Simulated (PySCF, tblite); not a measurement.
**C₆H₇ClNP: geometry, infrared bands and NMR shifts**

Wanted: the infrared bands and NMR shifts of C₆H₇ClNP (`Cc1cpc(Cl)c(C)n1`), by calculation.

The runs use tblite 0.8.0 and PySCF 2.14.0, with density-fitted response routines of our own; the level of theory stands in each step. All values are computed, except where a source is named. Atoms are numbered from 0 throughout.

**1. Starting geometry**

16 atoms, charge 0, multiplicity 1; geometry from: force field or distance geometry start.

Bonds of the start (Å): C0–C1 1.50, C1–C2 1.38, C2–P3 1.84, P3–C4 1.86, C4–Cl5 1.73, C4–C6 1.39, C6–C7 1.52, C6–N8 1.37, N8–C1 1.38, C0–H9 1.11, C0–H10 1.10, C0–H11 1.09, C2–H12 1.10, C7–H13 1.10, C7–H14 1.09, C7–H15 1.10.

**2. Relaxing the molecule with GFN2-xTB**

Job settings and geometry (Å):

```
{"job": {"kind": "relax", "xc": "GFN2-xTB", "basis": "xTB"}, "charge": 0, "multiplicity": 1}
C     -2.342800    -1.101600    -0.133100
C     -1.206900    -0.119400    -0.202400
C     -1.469200     1.170900    -0.609900
P     -0.186300     2.480200    -0.747100
C      1.267600     1.476200    -0.175200
Cl     2.775700     2.317300    -0.139200
C      1.149200     0.131200     0.174200
C      2.379900    -0.629000     0.629000
N      0.011800    -0.635700     0.180200
H     -3.118600    -0.740900     0.570100
H     -2.799300    -1.221500    -1.126600
H     -2.016000    -2.084900     0.212400
H     -2.494000     1.463300    -0.874900
H      2.122200    -1.670800     0.868200
H      3.118900    -0.650100    -0.171500
H      2.800400    -0.176300     1.534500
```

Started as:

```bash
> OMP_NUM_THREADS=1 python probes_run.py task.json out
```

This one command runs all jobs of the session in turn.

**Question.** This job is followed by: GFN2-xTB harmonic vibrations, gas phase; GIAO PBE0/pcSseg-1 NMR shielding, non-relativistic, gas phase. Predict these results of the whole session: strongest single infrared mode (GFN2-xTB); zero-point energy (GFN2-xTB); ¹³C shifts against TMS (PBE0/pcSseg-1); ¹H shifts against TMS (PBE0/pcSseg-1, means over atoms taken as alike); ³¹P shifts against H3PO4 (PBE0/pcSseg-1); ³⁵Cl shifts against HCl (PBE0/pcSseg-1); ¹⁵N shifts against NH3 (PBE0/pcSseg-1).

**Answer**, as computed:

| quantity | value |
| --- | --- |
| strongest single infrared mode (GFN2-xTB) | 1515 cm⁻¹, 99 km/mol |
| zero-point energy (GFN2-xTB) | 72.1 kcal/mol |
| ¹³C shifts against TMS (PBE0/pcSseg-1) | 172.1, 164.5, 162.8, 154.8, 29.8, 29.8 ppm |
| ¹H shifts against TMS (PBE0/pcSseg-1, means over atoms taken as alike) | 8.57, 2.88, 2.82 ppm |
| ³¹P shifts against H3PO4 (PBE0/pcSseg-1) | 261.6 ppm |
| ³⁵Cl shifts against HCl (PBE0/pcSseg-1) | 257 ppm |
| ¹⁵N shifts against NH3 (PBE0/pcSseg-1) | 363.2 ppm |

What this shows: Relaxing lowered the energy by 0.504 eV in 18 steps; the close pair that moved most is P3–C4, from 1.857 to 1.742 Å. No mode is imaginary among the 42: a minimum at this level. The strongest single mode, at 1515 cm⁻¹, is carried by C1, C6, C2. Unscaled tight-binding wavenumbers are off by several per cent, some by more. Its intensities can rank the bands wrongly. At PBE0/pcSseg-1: The widest tensor belongs to P3: span 731 ppm, with a paramagnetic part of -910 ppm. NICS(1)zz of -23 ppm above the planar ring from C1 marks a diatropic (aromatic) ring current.

Wall times with 16 atoms in the input: PBE0/pcSseg-1 NMR shielding in PySCF, 53 s, on one thread of Arm Neoverse N1. The hosts were shared with other jobs, which can slow a run.
